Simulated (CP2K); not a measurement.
# C2H5NSi (SMILES C[SiH2]C#N) at BLYP-D3(BJ)/DZVP-MOLOPT-SR-GTH (core potential)

Aim: the vertical ionisation energy of C2H5NSi at BLYP-D3(BJ)/DZVP-MOLOPT-SR-GTH (core potential), from 2 runs. 

Program for the calculation: CP2K 2026.2.

1 further run of the same task is left out (set aside as unsound or not needed).

## 1. The system as given

The species is C2H5NSi (9 atoms), meant as a singlet with charge 0. SMILES: `C[SiH2]C#N`. The shape is that of a PBE0-D4/def2-TZVP optimisation.

Bond lengths: C1–Si2 1.859 Å, Si2–C3 1.855 Å, C3–N4 1.152 Å, C1–H5 1.092 Å, C1–H6 1.092 Å, C1–H7 1.092 Å, Si2–H8 1.482 Å, Si2–H9 1.482 Å. Some angles: C1–Si2–C3 108.8°, Si2–C3–N4 178.8°, C1–Si2–H8 112.7°, C1–Si2–H9 112.7°, C3–Si2–H8 106.1°, C3–Si2–H9 106.1°, Si2–C1–H5 110.7°, Si2–C1–H6 110.7°, Si2–C1–H7 110.1°, H8–Si2–H9 110.0°.

## 2. A single-point energy at BLYP-D3(BJ)/DZVP-MOLOPT-SR-GTH (core potential)

calc.inp

```
&global
  project calc
  run_type ENERGY
  print_level MEDIUM
&end global

&force_eval
  method QUICKSTEP
  &dft
    basis_set_file_name BASIS_MOLOPT
    potential_file_name GTH_POTENTIALS
    charge 0
    multiplicity 1
    &qs
      method GPW
      eps_default 1.0E-10
    &end qs
    &mgrid
      cutoff 400
      rel_cutoff 50
      ngrids 4
    &end mgrid
    &poisson
      periodic NONE
      poisson_solver MULTIPOLE
    &end poisson
    &scf
      scf_guess ATOMIC
      eps_scf 1.0E-06
      max_scf 40
      &ot ON
        minimizer DIIS
        preconditioner FULL_ALL
      &end ot
      &outer_scf
        eps_scf 1.0E-06
        max_scf 5
      &end outer_scf
    &end scf
    &xc
      &xc_functional BLYP
      &end xc_functional
      &vdw_potential
        potential_type PAIR_POTENTIAL
        &pair_potential
          type DFTD3(BJ)
          parameter_file_name dftd3.dat
          reference_functional BLYP
          r_cutoff 15
        &end pair_potential
      &end vdw_potential
    &end xc
    &print
      &moments
        periodic F
        reference COM
        max_moment 1
      &end moments
      &mo_cubes
        nlumo 3
        nhomo -1
        write_cube F
      &end mo_cubes
      &hirshfeld OFF
      &end hirshfeld
    &end print
  &end dft
  &subsys
    &cell
      abc [angstrom] 11.5 10.6 10.5
      periodic NONE
    &end cell
    &coord
      C      4.565300     6.219100     4.560750
      Si     5.090500     4.733400     5.546550
      C      6.875600     4.377900     5.188050
      N      7.984600     4.175600     4.950650
      H      4.683200     6.034100     3.491450
      H      5.164500     7.091400     4.828450
      H      3.515400     6.448400     4.757350
      H      4.344000     3.508600     5.175250
      H      5.000900     4.957200     7.008550
    &end coord
    &kind C
      basis_set DZVP-MOLOPT-SR-GTH-q4
      potential GTH-BLYP-q4
    &end kind
    &kind Si
      basis_set DZVP-MOLOPT-SR-GTH-q4
      potential GTH-BLYP-q4
    &end kind
    &kind N
      basis_set DZVP-MOLOPT-SR-GTH-q5
      potential GTH-BLYP-q5
    &end kind
    &kind H
      basis_set DZVP-MOLOPT-SR-GTH-q1
      potential GTH-BLYP-q1
    &end kind
  &end subsys
&end force_eval
```

Started as:

```sh
OMP_NUM_THREADS=1 cp2k.psmp calc.inp > calc.out
```

Log, shortened:

```text
CP2K| version string:                                       CP2K version 2026.2
[...]
 GLOBAL| Method name                                                        CP2K
[...]
 GLOBAL| Run type                                                         ENERGY
[...]
 DFT| Spin restricted Kohn-Sham (RKS) calculation                            RKS
 DFT| Multiplicity                                                             1
[...]
 DFT| Charge                                                                   0
[...]
 FUNCTIONAL| BECKE88:
 FUNCTIONAL| LYP:
[...]
 QS| Method:                                                                 GPW
[...]
 QS| Density cutoff [a.u.]:                                                200.0
[...]
 QS| Relative density cutoff [a.u.]:                                        25.0
[...]
                             - Atoms:                                          9
[...]
                             - Spherical basis functions:                     77
[...]
 Number of electrons:                                                         22
[...]
     1 OT DIIS     0.15E+00    3.4     0.21488622       -26.2420486018 -2.62E+01
[...]
    27 OT DIIS     0.15E+00    3.4     0.00000065       -28.1192203251 -5.28E-11
  *** SCF run converged in    27 steps ***
[...]
  Overlap energy of the core charge distribution:               0.00000811428879
  Self energy of the core charge distribution:                -68.94374472452482
  Core Hamiltonian energy:                                     20.22962201169211
  Hartree energy:                                              29.44133583211381
  Exchange-correlation energy:                                 -8.83262879589828
  Dispersion energy:                                           -0.01381276273945
  Total energy:                                               -28.11922032506785
[...]
                     Mulliken Population Analysis
 #  Atom  Element  Kind  Atomic population                           Net charge
       1     C        1          4.353977                             -0.353977
       2     Si       2          3.767988                              0.232012
       3     C        1          3.744114                              0.255886
       4     N        3          5.437116                             -0.437116
       5     H        4          0.921999                              0.078001
       6     H        4          0.921855                              0.078145
       7     H        4          0.924176                              0.075824
       8     H        4          0.964401                              0.035599
       9     H        4          0.964375                              0.035625
 # Total charge                             22.000000                 -0.000000
[...]
  Dipole moment [Debye]
    X= -0.3693443E+01 Y=  0.1356496E+01 Z=  0.2533972E+00  Total=      3.9428176
[...]
 HOMO - LUMO gap [eV] :    6.887271
 ENERGY| Total FORCE_EVAL ( QS ) energy [hartree]            -28.119220325067847
[...]
```

Run time: 1.9 min. Hardware: 1 thread of AMD EPYC (Zen 3), shared host; peak memory 1 GiB.

## 3. The doublet cation, same level

run.inp

```
&GLOBAL
  PROJECT_NAME run
  RUN_TYPE ENERGY
  PRINT_LEVEL MEDIUM
&END GLOBAL

&FORCE_EVAL
  METHOD QUICKSTEP
  &DFT
    BASIS_SET_FILE_NAME BASIS_MOLOPT
    POTENTIAL_FILE_NAME GTH_POTENTIALS
    CHARGE 1
    MULTIPLICITY 2
    UNRESTRICTED_KOHN_SHAM T
    ! Quickstep
    &QS
      METHOD GPW
      EPS_DEFAULT 1.0E-10
    &END QS
    ! real-space grids
    &MGRID
      CUTOFF 400
      REL_CUTOFF 50
      NGRIDS 4
    &END MGRID
    ! cluster boundary conditions
    &POISSON
      PERIODIC NONE
      POISSON_SOLVER MULTIPOLE
    &END POISSON
    ! self-consistent field
    &SCF
      SCF_GUESS ATOMIC
      EPS_SCF 1.0E-05
      MAX_SCF 40
      &OT ON
        MINIMIZER DIIS
        PRECONDITIONER FULL_ALL
      &END OT
      &OUTER_SCF
        EPS_SCF 1.0E-05
        MAX_SCF 2
      &END OUTER_SCF
    &END SCF
    &XC
      &XC_FUNCTIONAL BLYP
      &END XC_FUNCTIONAL
      &VDW_POTENTIAL
        POTENTIAL_TYPE PAIR_POTENTIAL
        &PAIR_POTENTIAL
          TYPE DFTD3(BJ)
          PARAMETER_FILE_NAME dftd3.dat
          REFERENCE_FUNCTIONAL BLYP
          R_CUTOFF 15
        &END PAIR_POTENTIAL
      &END VDW_POTENTIAL
    &END XC
    ! extra output
    &PRINT
      &MOMENTS
        PERIODIC F
        REFERENCE COM
        MAX_MOMENT 1
      &END MOMENTS
      &MO_CUBES
        NLUMO 2
        NHOMO -1
        WRITE_CUBE F
      &END MO_CUBES
      &HIRSHFELD OFF
      &END HIRSHFELD
    &END PRINT
  &END DFT
  &SUBSYS
    &CELL
      ABC [angstrom] 11.5 10.6 10.5
      PERIODIC NONE
    &END CELL
    &COORD
      UNIT bohr
      C     -1.2698960     1.7595240    -0.9401387
      Si    -0.2774118    -1.0480421     0.9227533
      C      3.0959383    -1.7198397     0.2452865
      N      5.1916446    -2.1021313    -0.2033345
      H     -1.0470972     1.4099247    -2.9608229
      H     -0.1375721     3.4079321    -0.4342591
      H     -3.2539194     2.1928382    -0.5686186
      H     -1.6880923    -3.3625787     0.2210980
      H     -0.4467313    -0.6251214     3.6855329
    &END COORD
    &TOPOLOGY
      &CENTER_COORDINATES
      &END CENTER_COORDINATES
    &END TOPOLOGY
    &KIND C
      BASIS_SET DZVP-MOLOPT-SR-GTH-q4
      POTENTIAL GTH-BLYP-q4
    &END KIND
    &KIND Si
      BASIS_SET DZVP-MOLOPT-SR-GTH-q4
      POTENTIAL GTH-BLYP-q4
    &END KIND
    &KIND N
      BASIS_SET DZVP-MOLOPT-SR-GTH-q5
      POTENTIAL GTH-BLYP-q5
    &END KIND
    &KIND H
      BASIS_SET DZVP-MOLOPT-SR-GTH-q1
      POTENTIAL GTH-BLYP-q1
    &END KIND
  &END SUBSYS
&END FORCE_EVAL
```

Started as:

```sh
OMP_NUM_THREADS=1 cp2k.psmp -i run.inp -o run.out
```

Log, shortened:

```text
CP2K| version string:                                       CP2K version 2026.2
[...]
 GLOBAL| Method name                                                        CP2K
[...]
 GLOBAL| Run type                                                         ENERGY
[...]
 DFT| Spin unrestricted (spin-polarized) Kohn-Sham calculation               UKS
 DFT| Multiplicity                                                             2
[...]
 DFT| Charge                                                                   1
[...]
 FUNCTIONAL| BECKE88:
 FUNCTIONAL| LYP:
[...]
 QS| Method:                                                                 GPW
[...]
 QS| Density cutoff [a.u.]:                                                200.0
[...]
 QS| Relative density cutoff [a.u.]:                                        25.0
[...]
                             - Atoms:                                          9
[...]
                             - Spherical basis functions:                     77
[...]
 Number of electrons:                                                         11
[...]
     1 OT DIIS     0.15E+00    6.2     0.10952355       -25.8450155815 -2.58E+01
[...]
    22 OT DIIS     0.15E+00    6.8     0.00000766       -27.7124514408 -1.94E-07
  *** SCF run converged in    22 steps ***
[...]
  Overlap energy of the core charge distribution:               0.00000811428709
  Self energy of the core charge distribution:                -68.94374472452482
  Core Hamiltonian energy:                                     19.90441652853347
  Hartree energy:                                              29.83432308512382
  Exchange-correlation energy:                                 -8.49364168143305
  Dispersion energy:                                           -0.01381276276930
  Total energy:                                               -27.71245144078278
[...]
  Dipole moment [Debye]
    X= -0.3848118E+01 Y=  0.1695493E+01 Z=  0.5621870E-01  Total=      4.2054570
[...]
 HOMO - LUMO gap [eV] :    0.120333
 ENERGY| Total FORCE_EVAL ( QS ) energy [hartree]            -27.712451440782775
[...]
```

It took 7.5 min on 1 thread of AMD EPYC (Zen 3), shared host; peak memory 1.3 GiB.

## 4. Outcome

At BLYP-D3(BJ)/DZVP-MOLOPT-SR-GTH (core potential):

| quantity | value |
| --- | --- |
| singlet C2H5NSi: total energy | -28.11922 Eh |
| singlet C2H5NSi: dipole moment | 3.94 D |
| singlet C2H5NSi: HOMO energy | -7.94 eV |
| singlet C2H5NSi: LUMO energy | -1.05 eV |
| singlet C2H5NSi: HOMO–LUMO gap | 6.89 eV |
| singlet C2H5NSi: dispersion energy | -36.27 kJ/mol |
| doublet cation: total energy | -27.71245 Eh |
| doublet cation: HOMO energy (highest over α and β) | -14.27 eV |
| doublet cation: LUMO energy (lowest over α and β) | -14.15 eV |
| doublet cation: dispersion energy | -36.27 kJ/mol |
| doublet cation: ⟨S²⟩ | 0.755 |
| vertical ionisation energy (to the doublet cation) | 11.069 eV |

In words: Removing an electron at fixed nuclei costs 11.07 eV (255 kcal/mol). −ε(HOMO) before ionisation, 7.94 eV, is 3.13 eV below this ionisation energy.
